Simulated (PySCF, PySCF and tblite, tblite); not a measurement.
# C8H12B−: conformers and averaged spectra, part 2 of 4

PySCF and tblite. Atoms count from 0.

## 3. GFN2-xTB relaxation, conformer 3

The job: settings as JSON, then the geometry in Å.

```
{"job": {"xc": "GFN2-xTB", "basis": "xTB", "kind": "relax"}, "charge": -1, "multiplicity": 1}
C     -0.004600    -2.070400    -0.990300
C     -0.349800    -0.775400    -1.142800
B      0.147400     0.358800    -0.116700
C     -0.742200     1.689100    -0.328300
C     -2.077900     1.658900    -0.389300
C      1.652600     0.715700    -0.468900
C      2.684400    -0.068200    -0.129200
C      0.019100    -0.081600     1.416300
C     -1.051200    -0.730000     1.898600
H      0.571700    -2.411900    -0.140500
H     -0.341000    -2.796500    -1.728000
H     -0.910100    -0.490500    -2.013900
H     -0.247500     2.647800    -0.316000
H     -2.622800     2.589700    -0.500600
H     -2.636300     0.737900    -0.360100
H      1.862700     1.601100    -1.050700
H      3.694400     0.203400    -0.412900
H      2.533300    -0.990200     0.441800
H      0.797000     0.208200     2.110000
H     -1.880400    -1.010200     1.264000
H     -1.107800    -0.968700     2.956900
```

Output:

```text
step      E/eV     max force
  0    -666.99026    2.009
  1    -667.05455    1.487
  2    -667.11076    0.366
  3    -667.13305    0.330
  4    -667.16385    0.346
  5    -667.17405    0.227
  6    -667.18433    0.237
  7    -667.19055    0.292
  8    -667.19424    0.153
  9    -667.19555    0.069
 10    -667.19644    0.069
 11    -667.19779    0.132
 12    -667.19940    0.117
 13    -667.20089    0.101
 14    -667.20193    0.078
 15    -667.20270    0.092
 16    -667.20332    0.091
 17    -667.20384    0.053
 18    -667.20427    0.039
 19    -667.20427    0.039
 20    -667.20448    0.036
 21    -667.20509    0.054
 22    -667.20527    0.047
 23    -667.20593    0.068
 24    -667.20642    0.069
 25    -667.20697    0.062
 26    -667.20749    0.058
 27    -667.20795    0.043
 28    -667.20835    0.050
 29    -667.20883    0.064
 30    -667.20960    0.092
 31    -667.21077    0.091
 32    -667.21195    0.089
 33    -667.21278    0.054
 34    -667.21341    0.074
 35    -667.21408    0.082
 36    -667.21473    0.062
 37    -667.21527    0.070
 38    -667.21575    0.052
 39    -667.21623    0.072
 40    -667.21666    0.054
 41    -667.21693    0.028
 42    -667.21711    0.029
 43    -667.21735    0.053
 44    -667.21772    0.077
 45    -667.21821    0.078
 46    -667.21876    0.067
 47    -667.21936    0.057
 48    -667.22003    0.063
 49    -667.22072    0.079
 50    -667.22126    0.052
 51    -667.22160    0.040
 52    -667.22196    0.050
 53    -667.22267    0.100
 54    -667.22398    0.165
 55    -667.22589    0.196
 56    -667.22779    0.142
 57    -667.22883    0.088
 58    -667.22936    0.081
 59    -667.22997    0.046
 60    -667.23032    0.034
 61    -667.23076    0.020
 62    -667.23088    0.018
 63    -667.23093    0.019
 64    -667.23098    0.017
 65    -667.23102    0.016
 66    -667.23106    0.017
 67    -667.23110    0.016
 68    -667.23114    0.012
 69    -667.23117    0.014
 70    -667.23121    0.016
 71    -667.23127    0.017
 72    -667.23135    0.022
 73    -667.23146    0.023
 74    -667.23159    0.027
 75    -667.23174    0.025
 76    -667.23190    0.029
 77    -667.23209    0.029
 78    -667.23229    0.033
 79    -667.23248    0.036
 80    -667.23266    0.029
 81    -667.23281    0.033
 82    -667.23295    0.029
 83    -667.23307    0.027
 84    -667.23316    0.026
 85    -667.23325    0.022
 86    -667.23330    0.015
 87    -667.23332    0.011
 88    -667.23334    0.009
 89    -667.23336    0.013
 90    -667.23337    0.011
 91    -667.23339    0.010
 92    -667.23341    0.012
 93    -667.23343    0.013
 94    -667.23346    0.016
 95    -667.23349    0.015
 96    -667.23352    0.012
 97    -667.23357    0.014
 98    -667.23361    0.012
 99    -667.23365    0.013
100    -667.23369    0.014
101    -667.23374    0.016
102    -667.23379    0.016
103    -667.23383    0.016
104    -667.23385    0.019
105    -667.23388    0.013
106    -667.23390    0.011
107    -667.23392    0.010
108    -667.23393    0.007
109    -667.23394    0.007
110    -667.23395    0.006
111    -667.23396    0.008
112    -667.23397    0.007
113    -667.23397    0.006
114    -667.23398    0.006
115    -667.23398    0.006
116    -667.23398    0.005
117    -667.23399    0.004
```

The energy fell by 0.244 eV, and the atoms moved 0.31 Å (root mean square).

**GFN2-xTB relaxation, conformer 4**

The job: settings as JSON, then the geometry in Å.

```
{"job": {"xc": "GFN2-xTB", "basis": "xTB", "kind": "relax"}, "charge": -1, "multiplicity": 1}
C     -0.448400    -2.555200    -0.466900
C     -0.163000    -1.569800     0.378200
B     -0.001600     0.000800    -0.000300
C     -1.462000     0.544100    -0.455600
C     -2.531000     0.667200     0.324300
C      1.069700     0.194700    -1.204700
C      2.317700    -0.259500    -1.225600
C      0.547000     0.832700     1.281400
C      0.665900     2.153000     1.368100
H     -0.576400    -2.377600    -1.537600
H     -0.568800    -3.594100    -0.160200
H     -0.055400    -1.852900     1.440100
H     -1.599200     0.811000    -1.517600
H     -3.499600     1.015400    -0.033600
H     -2.497400     0.426500     1.389100
H      0.751000     0.782400    -2.081300
H      3.009000    -0.083200    -2.049400
H      2.727800    -0.850300    -0.405100
H      0.881700     0.255200     2.159300
H      0.364700     2.812300     0.552200
H      1.061200     2.665400     2.245000
```

Output:

```text
step      E/eV     max force
  0    -667.17434    0.397
  1    -667.18687    0.207
  2    -667.19237    0.169
  3    -667.19437    0.113
  4    -667.19496    0.036
  5    -667.19507    0.017
  6    -667.19512    0.015
  7    -667.19517    0.012
  8    -667.19521    0.014
  9    -667.19524    0.012
 10    -667.19528    0.019
 11    -667.19536    0.024
 12    -667.19554    0.037
 13    -667.19583    0.041
 14    -667.19612    0.036
 15    -667.19632    0.029
 16    -667.19650    0.028
 17    -667.19680    0.050
 18    -667.19736    0.070
 19    -667.19825    0.094
 20    -667.19926    0.084
 21    -667.20015    0.069
 22    -667.20092    0.079
 23    -667.20201    0.087
 24    -667.20445    0.144
 25    -667.20786    0.177
 26    -667.20998    0.207
 27    -667.20843    0.296
 28    -667.21410    0.102
 29    -667.21485    0.080
 30    -667.21647    0.051
 31    -667.21699    0.053
 32    -667.21742    0.036
 33    -667.21776    0.041
 34    -667.21820    0.042
 35    -667.21876    0.070
 36    -667.21954    0.075
 37    -667.22071    0.070
 38    -667.22247    0.075
 39    -667.22469    0.124
 40    -667.22352    0.199
 41    -667.22863    0.118
 42    -667.22981    0.070
 43    -667.23097    0.048
 44    -667.23122    0.041
 45    -667.23176    0.038
 46    -667.23192    0.034
 47    -667.23211    0.030
 48    -667.23229    0.036
 49    -667.23251    0.033
 50    -667.23270    0.028
 51    -667.23283    0.026
 52    -667.23290    0.024
 53    -667.23296    0.019
 54    -667.23302    0.016
 55    -667.23306    0.010
 56    -667.23309    0.010
 57    -667.23311    0.011
 58    -667.23314    0.011
 59    -667.23316    0.009
 60    -667.23317    0.007
 61    -667.23318    0.005
 62    -667.23318    0.004
 63    -667.23319    0.007
 64    -667.23320    0.009
 65    -667.23321    0.006
 66    -667.23321    0.005
 67    -667.23322    0.005
 68    -667.23322    0.006
 69    -667.23323    0.009
 70    -667.23324    0.007
 71    -667.23325    0.008
 72    -667.23327    0.008
 73    -667.23328    0.011
 74    -667.23330    0.013
 75    -667.23331    0.008
 76    -667.23332    0.005
 77    -667.23332    0.003
```

Relaxing gained 0.059 eV and moved the atoms by 0.35 Å on average (rms).

## 4. GFN2-xTB relaxation, conformer 5

The job: settings as JSON, then the geometry in Å.

```
{"job": {"xc": "GFN2-xTB", "basis": "xTB", "kind": "relax"}, "charge": -1, "multiplicity": 1}
C      0.344200     2.595200     0.280000
C     -0.239900     1.572600    -0.336700
B      0.000000     0.001100    -0.000100
C     -1.051200    -0.889600    -0.861400
C     -1.064800    -1.008000    -2.185200
C     -0.236900    -0.286700     1.581300
C     -1.325300     0.034300     2.273300
C      1.529200    -0.392300    -0.383800
C      2.041400    -1.618700    -0.367500
H      1.034200     2.445200     1.113200
H      0.176200     3.637800     0.010000
H     -0.922500     1.819200    -1.166400
H     -1.842000    -1.422000    -0.309500
H     -1.801600    -1.597400    -2.730600
H     -0.319100    -0.516900    -2.812900
H      0.556800    -0.819900     2.128000
H     -1.458500    -0.196800     3.330000
H     -2.161300     0.564300     1.813900
H      2.215100     0.426600    -0.653700
H      1.435300    -2.490200    -0.112900
H      3.080700    -1.841500    -0.608800
```

Output:

```text
step      E/eV     max force
  0    -667.18145    0.362
  1    -667.19301    0.196
  2    -667.19821    0.165
  3    -667.20032    0.095
  4    -667.20089    0.036
  5    -667.20100    0.019
  6    -667.20105    0.016
  7    -667.20109    0.012
  8    -667.20111    0.008
  9    -667.20112    0.006
 10    -667.20113    0.007
 11    -667.20114    0.010
 12    -667.20117    0.015
 13    -667.20120    0.016
 14    -667.20124    0.010
 15    -667.20126    0.010
 16    -667.20128    0.010
 17    -667.20133    0.016
 18    -667.20139    0.023
 19    -667.20146    0.019
 20    -667.20151    0.013
 21    -667.20155    0.012
 22    -667.20159    0.018
 23    -667.20165    0.023
 24    -667.20173    0.027
 25    -667.20180    0.021
 26    -667.20187    0.018
 27    -667.20196    0.024
 28    -667.20211    0.033
 29    -667.20228    0.029
 30    -667.20243    0.028
 31    -667.20255    0.027
 32    -667.20269    0.027
 33    -667.20285    0.034
 34    -667.20302    0.029
 35    -667.20318    0.031
 36    -667.20337    0.038
 37    -667.20361    0.043
 38    -667.20388    0.044
 39    -667.20409    0.035
 40    -667.20420    0.022
 41    -667.20430    0.028
 42    -667.20446    0.047
 43    -667.20475    0.078
 44    -667.20537    0.102
 45    -667.20623    0.085
 46    -667.20688    0.049
 47    -667.20756    0.057
 48    -667.20829    0.113
 49    -667.20950    0.208
 50    -667.21124    0.167
 51    -667.21422    0.130
 52    -667.21475    0.145
 53    -667.21646    0.064
 54    -667.21750    0.077
 55    -667.21824    0.048
 56    -667.21871    0.026
 57    -667.21879    0.025
 58    -667.21896    0.031
 59    -667.21905    0.021
 60    -667.21911    0.014
 61    -667.21914    0.010
 62    -667.21915    0.006
 63    -667.21915    0.004
 64    -667.21915    0.004
```

Relaxing gained 0.038 eV and moved the atoms by 0.32 Å on average (rms).

## 5. Shieldings, conformer 1: wB97X-D/pcSseg-1 in water

The job: settings as JSON, then the geometry in Å.

```
{"job": {"xc": "wB97X-D", "basis": "pcSseg-1", "solvent": "water", "kind": "nmr", "pop": true}, "charge": -1, "multiplicity": 1}
C     -1.166747     0.945699     2.085060
C     -0.595776    -0.051759     1.428533
B      0.254979     0.021951     0.050460
C      1.710689    -0.604865     0.404606
C      2.111749    -1.852106     0.213596
C      0.462798     1.557922    -0.414459
C     -0.125383     2.179853    -1.424086
C     -0.460680    -0.832057    -1.119694
C     -1.691915    -1.317765    -1.130131
H     -1.121664     1.961545     1.718690
H     -1.719692     0.821920     3.015541
H     -0.695198    -1.044868     1.869857
H      2.427258     0.063197     0.887951
H      3.093335    -2.226169     0.502802
H      1.468108    -2.585777    -0.251211
H      1.165962     2.152574     0.173472
H      0.054060     3.222538    -1.684167
H     -0.839478     1.672150    -2.056970
H      0.137364    -1.012857    -2.015110
H     -2.359260    -1.181239    -0.290566
H     -2.119429    -1.872945    -1.964645
```

Output:

```text
coarse grid: 17216 points
cycle   1  E = -336.6501467950  dE =  1.087e+00  |g| = 5.287e-01  |ddm| = 4.052e+00
cycle   2  E = -336.6954775493  dE = -4.533e-02  |g| = 4.199e-01  |ddm| = 1.084e+00
cycle   3  E = -336.7422673599  dE = -4.679e-02  |g| = 7.216e-02  |ddm| = 4.694e-01
cycle   4  E = -336.7434650506  dE = -1.198e-03  |g| = 3.479e-02  |ddm| = 7.682e-02
cycle   5  E = -336.7437831342  dE = -3.181e-04  |g| = 2.997e-03  |ddm| = 3.836e-02
cycle   6  E = -336.7437882992  dE = -5.165e-06  |g| = 1.653e-03  |ddm| = 7.477e-03
final grid: 165336 points
cycle   7  E = -336.7988723172  dE = -2.362e-04  |g| = 4.062e-03  |ddm| = 5.507e-02
cycle   8  E = -336.7988768775  dE = -4.560e-06  |g| = 2.253e-03  |ddm| = 1.015e-02
cycle   9  E = -336.7988779868  dE = -1.109e-06  |g| = 9.476e-04  |ddm| = 2.620e-03
cycle  10  E = -336.7988782357  dE = -2.489e-07  |g| = 2.663e-04  |ddm| = 1.418e-03
cycle  11  E = -336.7988782565  dE = -2.083e-08  |g| = 5.878e-05  |ddm| = 3.445e-04
cycle  12  E = -336.7988782586  dE = -2.026e-09  |g| = 2.454e-05  |ddm| = 1.773e-04
cycle  13  E = -336.7988782588  dE = -2.407e-10  |g| = 8.107e-06  |ddm| = 4.070e-05
converged SCF energy = -336.7988782588

GIAO shielding tensors (ppm)
atom      isotropic    diamagn.    paramagn.     s11        s22        s33       span
  0 C       67.875     255.069    -187.194    -46.446     89.213    160.857    207.303
  1 C       10.547     258.949    -248.402   -129.713      3.633    157.721    287.434
  2 B      120.779     175.999     -55.220    119.515    120.907    121.915      2.400
  3 C       10.115     259.641    -249.526   -136.518      6.151    160.713    297.231
  4 C       69.642     254.476    -184.833    -43.330     91.810    160.446    203.777
  5 C       11.912     259.222    -247.310   -130.670      1.277    165.130    295.800
  6 C       67.230     255.238    -188.009    -47.713     88.734    160.668    208.381
  7 C       12.077     259.102    -247.025   -131.080     -0.322    167.635    298.715
  8 C       65.623     256.006    -190.383    -52.795     89.045    160.619    213.415
  9 H       26.823      33.750      -6.927     24.525     25.145     30.798      6.273
 10 H       26.372      30.031      -3.659     23.221     25.295     30.601      7.380
 11 H       25.189      34.069      -8.880     19.749     27.323     28.495      8.746
 12 H       24.838      33.021      -8.183     19.857     26.262     28.394      8.537
 13 H       26.413      29.238      -2.825     23.577     25.110     30.552      6.974
 14 H       26.789      33.523      -6.734     24.347     25.288     30.733      6.386
 15 H       24.681      33.501      -8.819     19.807     26.902     27.335      7.527
 16 H       26.289      29.817      -3.527     23.253     25.214     30.400      7.147
 17 H       26.792      33.954      -7.162     24.513     25.093     30.772      6.258
 18 H       24.891      34.106      -9.215     19.566     27.288     27.819      8.253
 19 H       26.765      34.284      -7.519     24.306     25.256     30.733      6.427
 20 H       26.169      30.428      -4.259     22.827     25.350     30.330      7.503
```

It took 41 s on 1 thread of Arm Neoverse V2, shared host; peak memory 1.2 GiB.

Key values: HOMO -8.15 eV, LUMO 2.39 eV.

## 6. Single-point energy, conformer 1: PBE0/def2-SVP in water

The job, as its differences from that of step 5:

```diff
@@ -1,2 +1,2 @@
-{"job": {"xc": "wB97X-D", "basis": "pcSseg-1", "solvent": "water", "kind": "nmr", "pop": true}, "charge": -1, "multiplicity": 1}
+{"job": {"xc": "PBE0", "basis": "def2-SVP", "solvent": "water", "kind": "sp"}, "charge": -1, "multiplicity": 1}
 C     -1.166747     0.945699     2.085060
```

Output:

```text
coarse grid: 17216 points
cycle   1  E = -336.0942033180  dE =  7.333e-01  |g| = 6.424e-01  |ddm| = 4.730e+00
cycle   2  E = -336.0545557195  dE =  3.965e-02  |g| = 7.568e-01  |ddm| = 2.149e+00
cycle   3  E = -336.2217708251  dE = -1.672e-01  |g| = 1.630e-01  |ddm| = 1.266e+00
cycle   4  E = -336.2284624877  dE = -6.692e-03  |g| = 3.232e-02  |ddm| = 1.610e-01
cycle   5  E = -336.2287291457  dE = -2.667e-04  |g| = 5.820e-03  |ddm| = 3.712e-02
cycle   6  E = -336.2287374285  dE = -8.283e-06  |g| = 1.919e-03  |ddm| = 7.763e-03
final grid: 165336 points
cycle   7  E = -336.2817574320  dE = -4.763e-05  |g| = 8.691e-03  |ddm| = 5.153e-02
cycle   8  E = -336.2817545346  dE =  2.897e-06  |g| = 9.394e-03  |ddm| = 2.309e-02
cycle   9  E = -336.2817791656  dE = -2.463e-05  |g| = 1.608e-03  |ddm| = 1.215e-02
cycle  10  E = -336.2817798300  dE = -6.644e-07  |g| = 2.094e-04  |ddm| = 1.502e-03
cycle  11  E = -336.2817798388  dE = -8.827e-09  |g| = 1.033e-04  |ddm| = 3.511e-04
cycle  12  E = -336.2817798415  dE = -2.736e-09  |g| = 3.019e-05  |ddm| = 1.401e-04
cycle  13  E = -336.2817798417  dE = -2.286e-10  |g| = 6.073e-06  |ddm| = 4.354e-05
converged SCF energy = -336.2817798417
```

It took 13 s on 1 thread of Arm Neoverse V2, shared host; peak memory 0.82 GiB.

In short: HOMO -6.18 eV, LUMO 0.79 eV.

(Part 2 of 4 ends here.)
